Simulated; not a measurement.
# I atom: energies up the ladder

The task, for I atom: energies up the ladder. Spin multiplicity 2.

Computed with an electronic-structure code (the levels named in each step, unless a step's input says otherwise).

### Step 1. Starting point

Structure file:

```xyz
1

I     0.0000    0.0000    0.0000
```

### Step 2. Single point, PBE0/def2-TZVPPD

Contents of input.yaml:

```yaml
crystal:
  periodic: [false, false, false]
  atoms:
    - { symbol: I, position_ang: [0.0, 0.0, 0.0] }
magnetization:
  spin_polarized: true
  initial_magnetization: 1
basis:
  gaussian: { orbitals: def2-TZVPPD.json }
hamiltonian:
  xc: pbe0
```

Command:

```sh
> dft run input.yaml --threads 2 --pin off --max-ram 5120MiB --backend cpu --events-out ev --progress --plain --runs-dir out
```

Output:

```text
Warning: RAYON_NUM_THREADS=2 ignored (pool sized by the plan → 2); use --threads N
Engine: dft, x86_64-unknown-linux-gnu
Functional definition: PBE0
  parameter a = 0.25
  parameter kappa = 0.804
  parameter beta = 0.06672455060314922
  exchange = (1 - a)*pbe_x(kappa = kappa, mu = beta*pi^2/3) + a*exact_x
  correlation = pbe_c(beta = beta)
400 factors; their error is unknown
mean field evaluation 1: about -8100.3014 eV, gradient 4.0e0 eV
mean field evaluation 2: about -8100.3886 eV, gradient 9.7e-1 eV
mean field evaluation 4: about -8100.3929 eV, gradient 1.2e-1 eV
mean field evaluation 8: about -8100.6446 eV, gradient 2.3e-3 eV
mean field -8100.64460027 eV, -297.6931982459 hartree, gradient 3.0e-6 eV, S^2 0.753389; 0 other end points of the search recorded, 0 dependent functions left out
reference -8100.64462217 eV, -297.6931990506 hartree; 13, 12 occupied and 46, 47 virtual orbitals, 400 factors
Total energy: -8100.64462217 eV, -297.6931990506 hartree
```

It took 1.3 s on 2 threads of Intel Xeon at 2.50GHz (Skylake/Cascade Lake), shared host; peak memory 0.11 GiB.

### Step 3. Single point, PBE/def2-TZVPPD

input.yaml: that of step 2 with these lines changed.

```diff
@@ -10,2 +10,2 @@
 hamiltonian:
-  xc: pbe0
+  xc: pbe
```

Command:

```sh
> dft run input.yaml --threads 2 --pin off --max-ram 5120MiB --backend cpu --events-out ev --progress --plain --runs-dir out
```

Output:

```text
Warning: RAYON_NUM_THREADS=2 ignored (pool sized by the plan → 2); use --threads N
[... 1 set-up line as earlier in the session ...]
Functional definition: PBE
[... 2 set-up lines as earlier in the session ...]
  exchange = pbe_x(kappa = kappa, mu = beta*pi^2/3)
[... 1 set-up line as earlier in the session ...]
366 factors; their error is unknown
mean field evaluation 1: about -8099.7955 eV, gradient 4.3e0 eV
mean field evaluation 2: about -8099.6240 eV, gradient 7.3e0 eV
mean field evaluation 4: about -8099.8862 eV, gradient 1.8e0 eV
mean field evaluation 8: about -8099.8936 eV, gradient 1.6e-1 eV
mean field evaluation 16: about -8099.8936 eV, gradient 1.6e-5 eV
mean field evaluation 32: about -8099.8936 eV, gradient 1.1e-6 eV
mean field -8099.89363915 eV, -297.6656009336 hartree, gradient 1.1e-6 eV, S^2 0.752300; 1 other end points of the search recorded, 0 dependent functions left out
reference -8099.89367251 eV, -297.6656021595 hartree; 13, 12 occupied and 46, 47 virtual orbitals, 366 factors
Total energy: -8099.89367251 eV, -297.6656021595 hartree
```

It took 2 s on 2 threads of Intel Xeon at 2.50GHz (Skylake/Cascade Lake), shared host; peak memory 0.098 GiB.

### Step 4. Single point, r2SCAN/def2-TZVPPD

input.yaml: that of step 3 with these lines changed.

```diff
@@ -10,2 +10,2 @@
 hamiltonian:
-  xc: pbe
+  xc: r2scan
```

Command:

```sh
> dft run input.yaml --threads 2 --pin off --max-ram 5120MiB --backend cpu --events-out ev --progress --plain --runs-dir out
```

Output:

```text
Warning: RAYON_NUM_THREADS=2 ignored (pool sized by the plan → 2); use --threads N
[... 1 set-up line as earlier in the session ...]
Functional definition: r2SCAN
  parameter k0 = 0.174
  parameter k1 = 0.065
  parameter a1 = 4.9479
  exchange = r2scan_x(k0 = k0, k1 = k1, a1 = a1)
  correlation = r2scan_c
366 factors; their error is unknown
mean field evaluation 1: about -8103.3135 eV, gradient 4.4e0 eV
mean field evaluation 2: about -8103.4187 eV, gradient 1.8e0 eV
mean field evaluation 4: about -8103.4304 eV, gradient 9.5e-2 eV
mean field evaluation 8: about -8103.4194 eV, gradient 3.4e-3 eV
mean field evaluation 16: about -8103.4192 eV, gradient 2.7e-1 eV
mean field -8103.41942672 eV, -297.7951712371 hartree, gradient 7.7e-5 eV, S^2 0.754506; 1 other end points of the search recorded, 0 dependent functions left out
reference -8103.41943721 eV, -297.7951716226 hartree; 13, 12 occupied and 46, 47 virtual orbitals, 366 factors
Total energy: -8103.41943721 eV, -297.7951716226 hartree
```

Run time: 3.1 s. Hardware: 2 threads of Intel Xeon at 2.50GHz (Skylake/Cascade Lake), shared host; peak memory 0.12 GiB.

### Step 5. Single point, B3LYP/def2-TZVPPD

input.yaml: that of step 4 with these lines changed.

```diff
@@ -10,2 +10,2 @@
 hamiltonian:
-  xc: r2scan
+  xc: { name: B3LYP }
```

Command:

```sh
> dft run input.yaml --threads 2 --pin off --max-ram 5120MiB --backend cpu --events-out ev --progress --plain --runs-dir out
```

Output:

```text
Warning: RAYON_NUM_THREADS=2 ignored (pool sized by the plan → 2); use --threads N
[... 1 set-up line as earlier in the session ...]
Functional definition: B3LYP
  parameter a0 = 0.2
  parameter ax = 0.72
  parameter ac = 0.81
  exchange = (1 - a0 - ax)*slater_x + ax*b88_x + a0*exact_x
  correlation = (1 - ac)*vwn_rpa_c + ac*lyp_c
395 factors; their error is unknown
mean field evaluation 1: about -8102.6783 eV, gradient 3.9e0 eV
mean field evaluation 2: about -8102.7578 eV, gradient 1.2e0 eV
mean field evaluation 4: about -8102.7639 eV, gradient 8.0e-2 eV
mean field evaluation 8: about -8102.9650 eV, gradient 2.7e-3 eV
mean field evaluation 16: about -8102.9728 eV, gradient 3.8e-4 eV
mean field -8102.96497903 eV, -297.7784705924 hartree, gradient 5.8e-6 eV, S^2 0.752313; 1 other end points of the search recorded, 0 dependent functions left out
reference -8102.96513409 eV, -297.7784762908 hartree; 13, 12 occupied and 46, 47 virtual orbitals, 395 factors
Total energy: -8102.96513409 eV, -297.7784762908 hartree
```

Run time: 2.3 s. Hardware: 2 threads of Intel Xeon at 2.50GHz (Skylake/Cascade Lake), shared host; peak memory 0.11 GiB.

### Step 6. Single point, wB97M-V/def2-TZVPPD

input.yaml: that of step 5 with these lines changed.

```diff
@@ -10,2 +10,2 @@
 hamiltonian:
-  xc: { name: B3LYP }
+  xc: { name: wB97M-V }
```

Command:

```sh
> dft run input.yaml --threads 2 --pin off --max-ram 5120MiB --backend cpu --events-out ev --progress --plain --runs-dir out
```

Output, cut to the lines that bear on the results:

```text
Warning: RAYON_NUM_THREADS=2 ignored (pool sized by the plan → 2); use --threads N
[...]
Functional definition: wB97M-V
[...]
  gx(w, u) = 1 - cx + cx01*u + cx10*w
  gss(w, u) = css00 + css04*u^4 + css10*w + css20*w^2 + css43*w^4*u^3
  gos(w, u) = cos00 + cos10*w + (cos20 + cos21*u)*w^2 + (cos60 + cos61*u)*w^6
[...]
      + integral(e_c_pw_mod_opposite_spin*gos(b97_w_opposite, b97_u_opposite)) + vv10(b, c)
380 factors; their error is unknown
81 factors; integrals over basis functions are off by at most 2.4e-4 eV
[...]
mean field -8099.87964039 eV, -297.6650864888 hartree, gradient 4.1e-5 eV, S^2 0.752599; 0 other end points of the search recorded, 0 dependent functions left out
reference -8099.87967750 eV, -297.6650878524 hartree; 13, 12 occupied and 46, 47 virtual orbitals, 380 factors
Total energy: -8099.87967750 eV, -297.6650878524 hartree
```

Run time: 3.3 s. Hardware: 2 threads of Intel Xeon at 2.50GHz (Skylake/Cascade Lake), shared host; peak memory 0.18 GiB.

### Step 7. Single point, B2PLYP/def2-TZVPPD

input.yaml: that of step 6 with these lines changed.

```diff
@@ -10,2 +10,2 @@
 hamiltonian:
-  xc: { name: wB97M-V }
+  xc: { name: B2PLYP }
```

Command:

```sh
> dft run input.yaml --threads 2 --pin off --max-ram 5120MiB --backend cpu --events-out ev --progress --plain --runs-dir out
```

Output, cut to the lines that bear on the results:

```text
Warning: RAYON_NUM_THREADS=2 ignored (pool sized by the plan → 2); use --threads N
[...]
Functional definition: B2PLYP
[...]
364 factors; integrals over basis functions are off by at most 1.8e-4 eV
[...]
mean field -8091.86206641 eV, -297.3704460796 hartree, gradient 3.7e-6 eV, S^2 0.754472; 0 other end points of the search recorded, 0 dependent functions left out
4 core orbitals not correlated: weight in the atoms' cores, before any rotation towards them, 1.000 or more for the frozen orbitals, at most 0.000 for the correlated occupied ones
reference -8091.86216311 eV, -297.3704496330 hartree; 9, 8 occupied and 46, 47 virtual orbitals, 364 factors
second order -14.58777191 eV of doubles, -0.00000000 eV of singles
Total energy: -8095.80086152 eV, -297.5151941300 hartree
```

Wall time 1.6 s (2 threads of Intel Xeon at 2.50GHz (Skylake/Cascade Lake), shared host); peak memory 0.11 GiB.

### Step 8. Single point, LDA/def2-TZVPPD

input.yaml: that of step 7 with these lines changed.

```diff
@@ -10,2 +10,2 @@
 hamiltonian:
-  xc: { name: B2PLYP }
+  xc: lda
```

Command:

```sh
> dft run input.yaml --threads 2 --pin off --max-ram 5120MiB --backend cpu --events-out ev --progress --plain --runs-dir out
```

Output:

```text
Warning: RAYON_NUM_THREADS=2 ignored (pool sized by the plan → 2); use --threads N
[... 1 set-up line as earlier in the session ...]
Functional definition: SPW92
  exchange = slater_x
  correlation = pw_c
366 factors; their error is unknown
mean field evaluation 1: about -8088.4866 eV, gradient 4.8e0 eV
mean field evaluation 2: about -8088.3247 eV, gradient 7.3e0 eV
mean field evaluation 4: about -8088.5033 eV, gradient 4.2e0 eV
mean field evaluation 8: about -8088.5002 eV, gradient 4.2e0 eV
mean field evaluation 16: about -8088.4866 eV, gradient 4.8e0 eV
mean field evaluation 32: about -8088.5926 eV, gradient 1.8e-4 eV
mean field -8088.58469705 eV, -297.2500049771 hartree, gradient 8.2e-6 eV, S^2 0.751090; 1 other end points of the search recorded, 0 dependent functions left out
reference -8088.58472202 eV, -297.2500058944 hartree; 13, 12 occupied and 46, 47 virtual orbitals, 366 factors
Total energy: -8088.58472202 eV, -297.2500058944 hartree
```

Run time: 1.2 s. Hardware: 2 threads of Intel Xeon at 2.50GHz (Skylake/Cascade Lake), shared host; peak memory 0.095 GiB.

### Step 9. Single point, PBE0/def2-SVPD

input.yaml: that of step 8 with these lines changed.

```diff
@@ -8,4 +8,4 @@
 basis:
-  gaussian: { orbitals: def2-TZVPPD.json }
+  gaussian: { orbitals: def2-SVPD }
 hamiltonian:
-  xc: lda
+  xc: pbe0
```

Command:

```sh
> dft run input.yaml --threads 2 --pin off --max-ram 5120MiB --backend cpu --events-out ev --progress --plain --runs-dir out
```

Output, cut to the lines that bear on the results:

```text
Warning: RAYON_NUM_THREADS=2 ignored (pool sized by the plan → 2); use --threads N
[... 7 set-up lines as earlier in the session ...]
190 factors; integrals over basis functions are off by at most 1.6e-4 eV
mean field evaluation 1: about -8100.3921 eV, gradient 2.3e0 eV
mean field evaluation 2: about -8100.4310 eV, gradient 7.5e-1 eV
mean field evaluation 4: about -8100.4340 eV, gradient 3.3e-1 eV
mean field evaluation 8: about -8100.4344 eV, gradient 4.5e-4 eV
mean field -8100.43442547 eV, -297.6854744642 hartree, gradient 1.5e-5 eV, S^2 0.752049; 0 other end points of the search recorded, 0 dependent functions left out
reference -8100.43445887 eV, -297.6854756917 hartree; 13, 12 occupied and 22, 23 virtual orbitals, 190 factors
Total energy: -8100.43445887 eV, -297.6854756917 hartree
```

Run time: 0.96 s. Hardware: 2 threads of Intel Xeon at 2.50GHz (Skylake/Cascade Lake), shared host; peak memory 0.089 GiB.

### Step 10. Single point, PBE/def2-SVPD

input.yaml: that of step 9 with these lines changed.

```diff
@@ -10,2 +10,2 @@
 hamiltonian:
-  xc: pbe0
+  xc: pbe
```

Command:

```sh
> dft run input.yaml --threads 2 --pin off --max-ram 5120MiB --backend cpu --events-out ev --progress --plain --runs-dir out
```

Output, cut to the lines that bear on the results:

```text
Warning: RAYON_NUM_THREADS=2 ignored (pool sized by the plan → 2); use --threads N
[... 6 set-up lines as earlier in the session ...]
357 factors; their error is unknown
mean field evaluation 1: about -8099.6184 eV, gradient 2.6e0 eV
mean field evaluation 2: about -8099.5620 eV, gradient 3.8e0 eV
mean field evaluation 4: about -8099.6583 eV, gradient 1.5e0 eV
mean field evaluation 8: about -8099.6582 eV, gradient 1.5e0 eV
mean field evaluation 16: about -8099.6723 eV, gradient 6.0e-2 eV
mean field evaluation 32: about -8099.6724 eV, gradient 9.3e-5 eV
mean field -8099.67238790 eV, -297.6574701003 hartree, gradient 1.4e-5 eV, S^2 0.751190; 3 other end points of the search recorded, 0 dependent functions left out
reference -8099.67243128 eV, -297.6574716942 hartree; 13, 12 occupied and 22, 23 virtual orbitals, 357 factors
Total energy: -8099.67243128 eV, -297.6574716942 hartree
```

Wall time 1.3 s (2 threads of Intel Xeon at 2.50GHz (Skylake/Cascade Lake), shared host); peak memory 0.09 GiB.

### Step 11. Single point, CCSD(T)/def2-TZVPPD

input.yaml: that of step 10 with these lines changed.

```diff
@@ -8,4 +8,6 @@
 basis:
-  gaussian: { orbitals: def2-SVPD }
-hamiltonian:
-  xc: pbe
+  gaussian: { orbitals: def2-TZVPPD.json }
+correlation:
+  method: ccsd_t
+scf:
+  omitted_lower_state_checks: [cluster_reference]
```

Command:

```sh
> dft run input.yaml --threads 2 --pin off --max-ram 5120MiB --backend cpu --events-out ev --progress --plain --runs-dir out
```

Output, cut to the lines that bear on the results:

```text
Warning: RAYON_NUM_THREADS=2 ignored (pool sized by the plan → 2); use --threads N
[...]
Functional definition: HF
[...]
364 factors; integrals over basis functions are off by at most 1.8e-4 eV
[...]
mean field -8072.49252342 eV, -296.6586285038 hartree, gradient 5.5e-6 eV, S^2 0.759794; 3 other end points of the search recorded, 0 dependent functions left out
4 core orbitals not correlated: weight in the atoms' cores, before any rotation towards them, 1.000 or more for the frozen orbitals, at most 0.000 for the correlated occupied ones
reference -8072.49252342 eV, -296.6586285038 hartree; 9, 8 occupied and 46, 47 virtual orbitals, 364 factors
second order -12.74429318 eV of doubles, -0.00000000 eV of singles
cycle   1  -11.89723109 eV  change    8.5e-1 eV  update   5.6e-2
[...]
cycle   7  -12.16779750 eV  change    4.4e-6 eV  update   1.6e-5
perturbative correction -0.19652789 eV, -0.0072222669 hartree
Total energy: -8084.85684882 eV, -297.1130090813 hartree
Checks for a lower state left out: cluster_reference
```

Run time: 3.2 s. Hardware: 2 threads of Intel Xeon at 2.50GHz (Skylake/Cascade Lake), shared host; peak memory 0.18 GiB.

### Step 12. Single point, CCSD(T)/def2-QZVPPD

input.yaml: that of step 11 with these lines changed.

```diff
@@ -8,3 +8,3 @@
 basis:
-  gaussian: { orbitals: def2-TZVPPD.json }
+  gaussian: { orbitals: def2-QZVPPD.json }
 correlation:
```

Command:

```sh
> dft run input.yaml --threads 2 --pin off --max-ram 5120MiB --backend cpu --events-out ev --progress --plain --runs-dir out
```

Output, cut to the lines that bear on the results:

```text
Warning: RAYON_NUM_THREADS=2 ignored (pool sized by the plan → 2); use --threads N
[...]
[... 1 set-up line as earlier in the session ...]
[...]
562 factors; integrals over basis functions are off by at most 1.5e-4 eV
[...]
mean field -8072.52273572 eV, -296.6597387851 hartree, gradient 9.4e-6 eV, S^2 0.761286; 3 other end points of the search recorded, 0 dependent functions left out
4 core orbitals not correlated: weight in the atoms' cores, before any rotation towards them, 1.000 or more for the frozen orbitals, at most 0.000 for the correlated occupied ones
reference -8072.52273572 eV, -296.6597387851 hartree; 9, 8 occupied and 78, 79 virtual orbitals, 562 factors
second order -17.29882706 eV of doubles, -0.00000000 eV of singles
cycle   1  -15.78435789 eV  change     1.5e0 eV  update   6.7e-2
[...]
cycle   7  -16.18239135 eV  change    2.0e-5 eV  update   1.6e-5
perturbative correction -0.33761315 eV, -0.0124070543 hartree
Total energy: -8089.04274021 eV, -297.2668377526 hartree
Checks for a lower state left out: cluster_reference
```

It took 9.2 s on 2 threads of Intel Xeon at 2.50GHz (Skylake/Cascade Lake), shared host; peak memory 0.43 GiB.

### Step 13. Extrapolation to the basis-set limit

CCSD(T)/CBS estimate, frozen core: CCSD(T) correlation extrapolated, from def2-TZVPPD and def2-QZVPPD: mean field -8072.5269 eV, total -8092.1252 eV. The exponents are 7.88 (mean field) and 2.97 (correlation).

### Step 14. Total energies

| level | energy (eV) | CPU time |
| --- | --- | --- |
| PBE0/def2-TZVPPD | -8100.6446 | 1.9 s |
| PBE/def2-TZVPPD | -8099.8937 | 3 s |
| r2SCAN/def2-TZVPPD | -8103.4194 | 5.1 s |
| B3LYP/def2-TZVPPD | -8102.9651 | 3.7 s |
| wB97M-V/def2-TZVPPD | -8099.8797 | 5.9 s |
| B2PLYP/def2-TZVPPD | -8095.8009 | 2.8 s |
| LDA/def2-TZVPPD | -8088.5847 | 1.9 s |
| PBE0/def2-SVPD | -8100.4345 | 1.5 s |
| PBE/def2-SVPD | -8099.6724 | 2.1 s |
| CCSD(T)/def2-TZVPPD | -8084.8568 | 5.2 s |
| CCSD(T)/def2-QZVPPD | -8089.0427 | 16 s |
| CCSD(T)/CBS | -8092.1252 | - |

### Step 15. Outcome

| quantity | value |
| --- | --- |
| energy at CCSD(T)/CBS | -8092.125 eV |

These totals serve in differences with atoms or fragments at the same level; alone they don't rank the methods. Heavy atoms carry effective core potentials in def2 sets, and spin-orbit coupling is left out.
